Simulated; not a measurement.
# An S vacancy in chalcopyrite AgGaS2, 63 atoms, charge +2

Aim: the barrier for an atom's jump, from a relaxed start and a climbing-image band; single points by other levels frame it (PBEsol and HSE06).

Program: an electronic-structure code, PAW, plane waves. These are calculated values, not measurements.

## Step 1: The system as built

63 atoms (16 Ag, 16 Ga, 31 S); a = 11.304 Å, b = 11.304 Å, c = 10.496 Å, α = 90.00°, β = 90.00°, γ = 90.00°. All atoms were shaken off their sites by about 0.02 Å along each axis. Defect site 1: (0.609, 0.625, 0.625).

Steps to follow: (2) PBEsol relaxation at the single k point (¼, ¼, ¼), on 1 × NVIDIA GB300 Max-Q with 8 threads of Arm Neoverse-V2; (3) HSE06 single point at the single k point (¼, ¼, ¼), on 1 × NVIDIA GB300 Max-Q with 8 threads of Arm Neoverse-V2; (4) PBEsol band at the single k point (¼, ¼, ¼), on 1 × NVIDIA GB300 Max-Q with 8 threads of Arm Neoverse-V2; (5) HSE06 single point at the single k point (¼, ¼, ¼), on 1 × NVIDIA GB300 Max-Q with 8 threads of Arm Neoverse-V2.

## Step 2: Relaxing the atoms with PBEsol

in.yaml

```yaml
crystal:
  lattice:
    - [11.304185, 0.000002, -0.000026]
    - [0.000002, 11.304185, -0.000026]
    - [-0.000023, -0.000023, 10.495578]
  atoms:
    - { symbol: Ag, position: [0.003214, 0.999444, 0.998883] }
    - { symbol: Ag, position: [0.999601, 0.504298, 0.000670] }
    - { symbol: Ag, position: [0.501181, 0.998927, 0.998147] }
    - { symbol: Ag, position: [0.501496, 0.499253, 0.000187] }
    - { symbol: Ag, position: [0.994371, 0.250570, 0.250204] }
    - { symbol: Ag, position: [0.999038, 0.750190, 0.249999] }
    - { symbol: Ag, position: [0.502902, 0.248412, 0.248680] }
    - { symbol: Ag, position: [0.501407, 0.747118, 0.250522] }
    - { symbol: Ag, position: [0.247120, 0.000588, 0.749323] }
    - { symbol: Ag, position: [0.253215, 0.497359, 0.748153] }
    - { symbol: Ag, position: [0.750142, 0.999050, 0.751359] }
    - { symbol: Ag, position: [0.751374, 0.502968, 0.746144] }
    - { symbol: Ag, position: [0.254452, 0.250650, 0.501366] }
    - { symbol: Ag, position: [0.252640, 0.751590, 0.499587] }
    - { symbol: Ag, position: [0.751303, 0.248821, 0.498011] }
    - { symbol: Ag, position: [0.750536, 0.749652, 0.500985] }
    - { symbol: Ga, position: [0.999287, 0.001285, 0.501494] }
    - { symbol: Ga, position: [0.996792, 0.500548, 0.500906] }
    - { symbol: Ga, position: [0.499112, 0.999262, 0.499027] }
    - { symbol: Ga, position: [0.503683, 0.498371, 0.496725] }
    - { symbol: Ga, position: [0.248002, 0.000626, 0.249711] }
    - { symbol: Ga, position: [0.252038, 0.498032, 0.248077] }
    - { symbol: Ga, position: [0.751336, 0.998394, 0.251898] }
    - { symbol: Ga, position: [0.751759, 0.498959, 0.250921] }
    - { symbol: Ga, position: [0.250825, 0.250513, 0.995219] }
    - { symbol: Ga, position: [0.250055, 0.746927, 0.000466] }
    - { symbol: Ga, position: [0.752150, 0.251919, 0.003355] }
    - { symbol: Ga, position: [0.749808, 0.750292, 0.000724] }
    - { symbol: Ga, position: [0.998607, 0.248290, 0.751195] }
    - { symbol: Ga, position: [0.999486, 0.753016, 0.751433] }
    - { symbol: Ga, position: [0.500163, 0.250396, 0.748345] }
    - { symbol: Ga, position: [0.501170, 0.748612, 0.753209] }
    - { symbol: S, position: [0.140910, 0.125837, 0.126273] }
    - { symbol: S, position: [0.141160, 0.629205, 0.127628] }
    - { symbol: S, position: [0.641215, 0.123003, 0.127976] }
    - { symbol: S, position: [0.639871, 0.623732, 0.125415] }
    - { symbol: S, position: [0.110106, 0.125736, 0.627250] }
    - { symbol: S, position: [0.106603, 0.625632, 0.623716] }
    - { symbol: S, position: [0.605125, 0.125375, 0.625805] }
    - { symbol: S, position: [0.359812, 0.377668, 0.121763] }
    - { symbol: S, position: [0.360863, 0.875678, 0.122962] }
    - { symbol: S, position: [0.856851, 0.376413, 0.128000] }
    - { symbol: S, position: [0.856624, 0.873942, 0.121209] }
    - { symbol: S, position: [0.374135, 0.107673, 0.372432] }
    - { symbol: S, position: [0.375853, 0.612872, 0.374180] }
    - { symbol: S, position: [0.875179, 0.107161, 0.374434] }
    - { symbol: S, position: [0.871963, 0.606943, 0.373689] }
    - { symbol: S, position: [0.124271, 0.391314, 0.374068] }
    - { symbol: S, position: [0.125835, 0.892660, 0.373468] }
    - { symbol: S, position: [0.623855, 0.388932, 0.376235] }
    - { symbol: S, position: [0.625807, 0.891132, 0.376800] }
    - { symbol: S, position: [0.125540, 0.359288, 0.873426] }
    - { symbol: S, position: [0.122634, 0.861105, 0.876076] }
    - { symbol: S, position: [0.628199, 0.359154, 0.872414] }
    - { symbol: S, position: [0.624645, 0.856481, 0.876050] }
    - { symbol: S, position: [0.391393, 0.375302, 0.628238] }
    - { symbol: S, position: [0.388350, 0.877154, 0.624974] }
    - { symbol: S, position: [0.889903, 0.374623, 0.623519] }
    - { symbol: S, position: [0.892121, 0.874853, 0.621518] }
    - { symbol: S, position: [0.376553, 0.139613, 0.877336] }
    - { symbol: S, position: [0.374610, 0.642763, 0.877243] }
    - { symbol: S, position: [0.873932, 0.138975, 0.875955] }
    - { symbol: S, position: [0.875334, 0.639793, 0.876356] }
  symmetry: { detect: false }
kpoints:
  mp_grid: { grid: [1, 1, 1], shift: [0.25, 0.25, 0.25] }
hamiltonian:
  xc: pbesol
total_charge: 2
scf:
  occupations: { method: fermi_dirac, width: 0.01 }
relax:
  f_tol: 0.03
  max_steps: 80
  escape_saddle: false
  adjacent_minimum: "off"
output:
  forces: true
  eigenvalues: true
  populations: true
  charged_corrections: { epsilon: 9 }
```

Launch:

```sh
$ dft run in.yaml --threads 8 --pin off --max-ram 118750MiB --runs-dir r --events-out ev --progress --plain --backend cuda --devices 0,
```

Only the run's report was kept, not its log:

| item | value |
| --- | --- |
| plane waves | 26175 |
| k points | 1 |
| bands | 418 |
| electrons | 696 |
| SCF iterations of the last step | 9 |
| free energy (eV) | -207725.1918 |
| E at zero smearing (eV) | -207725.1918 |
| Fermi energy (eV) | 8.047 |
| largest force (eV/Å) | 0.025 on atom 7 |
| monopole term (eV) | 0.822 |

Run time: 12 s. Hardware: 1 × NVIDIA GB300 Max-Q with 8 threads of Arm Neoverse-V2, shared host; peak host memory 2.1 GiB.

Recorded steps of the relaxation:

| accepted step | energy change (eV) | largest force component (eV/Å) | SCF cycles |
| --- | --- | --- | --- |
| 1 | 0.000 | 0.876 | 9 |
| 2 | -0.576 | 0.642 | 6 |
| 3 | -1.017 | 0.477 | 7 |
| 4 | -1.306 | 0.341 | 5 |
| 5 | -1.495 | 0.156 | 6 |
| 6 | -1.548 | 0.169 | 8 |
| 7 | -1.580 | 0.081 | 7 |
| 8 | -1.590 | 0.034 | 7 |
| 9 | -1.593 | 0.022 | 9 |

Largest shifts, less the median shift:

| atom | shift (Å) | dx | dy | dz |
| --- | --- | --- | --- | --- |
| Ga20 | 0.886 | -0.430 | -0.600 | -0.490 |
| Ga32 | 0.836 | -0.382 | 0.589 | 0.455 |
| Ag12 | 0.681 | 0.435 | -0.320 | 0.415 |
| Ag16 | 0.654 | 0.440 | 0.309 | -0.371 |
| Ag15 | 0.234 | 0.091 | -0.184 | 0.113 |
| Ag11 | 0.234 | 0.103 | 0.203 | -0.053 |
| S50 | 0.226 | 0.205 | -0.039 | 0.087 |
| Ag7 | 0.223 | -0.024 | 0.163 | 0.150 |

Distances from the vacant site:

| atom | before (Å) | after (Å) | own shift (Å) |
| --- | --- | --- | --- |
| Ga32 | 2.292 | 3.125 | 0.838 |
| Ag12 | 2.471 | 3.138 | 0.672 |
| Ag16 | 2.497 | 3.146 | 0.652 |
| Ga20 | 2.298 | 3.190 | 0.893 |
| S57 | 3.789 | 3.670 | 0.194 |
| S56 | 3.745 | 3.689 | 0.115 |
| S50 | 3.737 | 3.723 | 0.216 |
| S55 | 3.718 | 3.766 | 0.201 |

Top filled level 7.233 eV, lowest empty level 8.861 eV: 1.63 eV apart at the single k point (¼, ¼, ¼).

## Step 3: Single point with HSE06

in.yaml

```yaml
crystal:
  lattice:
    - [11.304185, 0.000002, -0.000026]
    - [0.000002, 11.304185, -0.000026]
    - [-0.000023, -0.000023, 10.495578]
  atoms:
    - { symbol: Ag, position: [0.001895, 0.997643, 0.003775] }
    - { symbol: Ag, position: [0.993863, 0.497984, 0.989788] }
    - { symbol: Ag, position: [0.500361, 0.993037, 0.996768] }
    - { symbol: Ag, position: [0.499503, 0.497263, 0.002397] }
    - { symbol: Ag, position: [0.000256, 0.253480, 0.247728] }
    - { symbol: Ag, position: [0.992120, 0.753372, 0.261682] }
    - { symbol: Ag, position: [0.500045, 0.262932, 0.262429] }
    - { symbol: Ag, position: [0.498282, 0.752536, 0.251967] }
    - { symbol: Ag, position: [0.260446, 0.993052, 0.749074] }
    - { symbol: Ag, position: [0.245399, 0.511936, 0.757841] }
    - { symbol: Ag, position: [0.758477, 0.017098, 0.745704] }
    - { symbol: Ag, position: [0.789091, 0.474752, 0.785148] }
    - { symbol: Ag, position: [0.256666, 0.255853, 0.502707] }
    - { symbol: Ag, position: [0.245297, 0.738481, 0.493996] }
    - { symbol: Ag, position: [0.758606, 0.232659, 0.508153] }
    - { symbol: Ag, position: [0.788681, 0.777134, 0.465029] }
    - { symbol: Ga, position: [0.006564, 0.003289, 0.497989] }
    - { symbol: Ga, position: [0.000656, 0.494971, 0.500254] }
    - { symbol: Ga, position: [0.499347, 0.000306, 0.497744] }
    - { symbol: Ga, position: [0.464922, 0.445420, 0.449439] }
    - { symbol: Ga, position: [0.249956, 0.001363, 0.248565] }
    - { symbol: Ga, position: [0.238923, 0.499464, 0.240381] }
    - { symbol: Ga, position: [0.746751, 0.003126, 0.248426] }
    - { symbol: Ga, position: [0.749640, 0.499799, 0.242159] }
    - { symbol: Ga, position: [0.249877, 0.247535, 0.999450] }
    - { symbol: Ga, position: [0.239870, 0.749811, 0.007405] }
    - { symbol: Ga, position: [0.745974, 0.248353, 0.999825] }
    - { symbol: Ga, position: [0.748468, 0.751443, 0.005715] }
    - { symbol: Ga, position: [0.006935, 0.245708, 0.750847] }
    - { symbol: Ga, position: [0.000923, 0.755045, 0.748411] }
    - { symbol: Ga, position: [0.499582, 0.249418, 0.749536] }
    - { symbol: Ga, position: [0.466588, 0.800799, 0.795954] }
    - { symbol: S, position: [0.140032, 0.125057, 0.124927] }
    - { symbol: S, position: [0.125716, 0.625481, 0.124600] }
    - { symbol: S, position: [0.632627, 0.127155, 0.126405] }
    - { symbol: S, position: [0.636435, 0.625474, 0.124838] }
    - { symbol: S, position: [0.117973, 0.122986, 0.625619] }
    - { symbol: S, position: [0.104083, 0.624081, 0.624630] }
    - { symbol: S, position: [0.604364, 0.123474, 0.624690] }
    - { symbol: S, position: [0.356368, 0.374873, 0.123763] }
    - { symbol: S, position: [0.356803, 0.872923, 0.125598] }
    - { symbol: S, position: [0.857500, 0.373297, 0.121359] }
    - { symbol: S, position: [0.857188, 0.876855, 0.126388] }
    - { symbol: S, position: [0.375030, 0.109798, 0.374011] }
    - { symbol: S, position: [0.372085, 0.601218, 0.364461] }
    - { symbol: S, position: [0.879409, 0.107023, 0.368937] }
    - { symbol: S, position: [0.871783, 0.600975, 0.376400] }
    - { symbol: S, position: [0.125541, 0.387954, 0.374423] }
    - { symbol: S, position: [0.128198, 0.889325, 0.374563] }
    - { symbol: S, position: [0.641230, 0.385558, 0.383900] }
    - { symbol: S, position: [0.624720, 0.889492, 0.375005] }
    - { symbol: S, position: [0.128111, 0.359428, 0.874080] }
    - { symbol: S, position: [0.126019, 0.861430, 0.874207] }
    - { symbol: S, position: [0.623931, 0.360820, 0.872479] }
    - { symbol: S, position: [0.637025, 0.867515, 0.869151] }
    - { symbol: S, position: [0.389605, 0.383654, 0.634181] }
    - { symbol: S, position: [0.389968, 0.864235, 0.612870] }
    - { symbol: S, position: [0.894929, 0.365230, 0.622625] }
    - { symbol: S, position: [0.894700, 0.884546, 0.627538] }
    - { symbol: S, position: [0.376253, 0.139720, 0.874571] }
    - { symbol: S, position: [0.373788, 0.646525, 0.884088] }
    - { symbol: S, position: [0.879879, 0.143057, 0.881330] }
    - { symbol: S, position: [0.872262, 0.650126, 0.873409] }
  symmetry: { detect: false }
kpoints:
  mp_grid: { grid: [1, 1, 1], shift: [0.25, 0.25, 0.25] }
hamiltonian:
  xc: hse06
total_charge: 2
scf:
  occupations: { method: fermi_dirac, width: 0.01 }
output:
  forces: true
  eigenvalues: true
  populations: true
  charged_corrections: { epsilon: 9 }
  eigenstates: { kpoints: [[0.25, 0.25, 0.25]], e_range: [-6.0, 6.0], localisation: true }
```

Launch:

```sh
$ dft run in.yaml --threads 8 --pin off --max-ram 118750MiB --runs-dir r --events-out ev --progress --plain --backend cuda --devices 0,
```

The log of this run was not kept. Its report gave:

| item | value |
| --- | --- |
| plane waves | 26175 |
| k points | 1 |
| bands | 418 |
| electrons | 696 |
| SCF iterations | 25 |
| outer exchange loops | 3 |
| free energy (eV) | -210067.3485 |
| E at zero smearing (eV) | -210067.3485 |
| Fermi energy (eV) | 7.990 |
| largest force (eV/Å) | 0.484 on atom 61 |
| monopole term (eV) | 0.822 |

Run time: 44 s. Hardware: 1 × NVIDIA GB300 Max-Q with 8 threads of Arm Neoverse-V2, shared host; peak host memory 4.6 GiB.

Top filled level 6.632 eV, lowest empty level 9.348 eV: 2.72 eV apart at the single k point (¼, ¼, ¼).

The states next to the gap (eigenstates.tsv), from the top filled level:

| level (eV) | spin | filling | atoms sharing it | main element | its share | largest atom |
| --- | --- | --- | --- | --- | --- | --- |
| -0.37 | both | 2.00 | 42.0 | S | 0.59 | – |
| -0.31 | both | 2.00 | 38.8 | S | 0.61 | – |
| -0.29 | both | 2.00 | 40.7 | S | 0.61 | – |
| -0.20 | both | 2.00 | 39.0 | S | 0.61 | – |
| -0.15 | both | 2.00 | 31.8 | S | 0.61 | – |
| -0.11 | both | 2.00 | 33.4 | S | 0.60 | – |
| 0.00 | both | 2.00 | 35.0 | S | 0.62 | – |
| 2.72 | both | 0.00 | 23.8 | S | 0.44 | Ga20 (0.13) |

The largest force by HSE06 is 0.48 eV/Å, on S61: the geometry is not this level's minimum.

(Continued in part 2 of 2.)
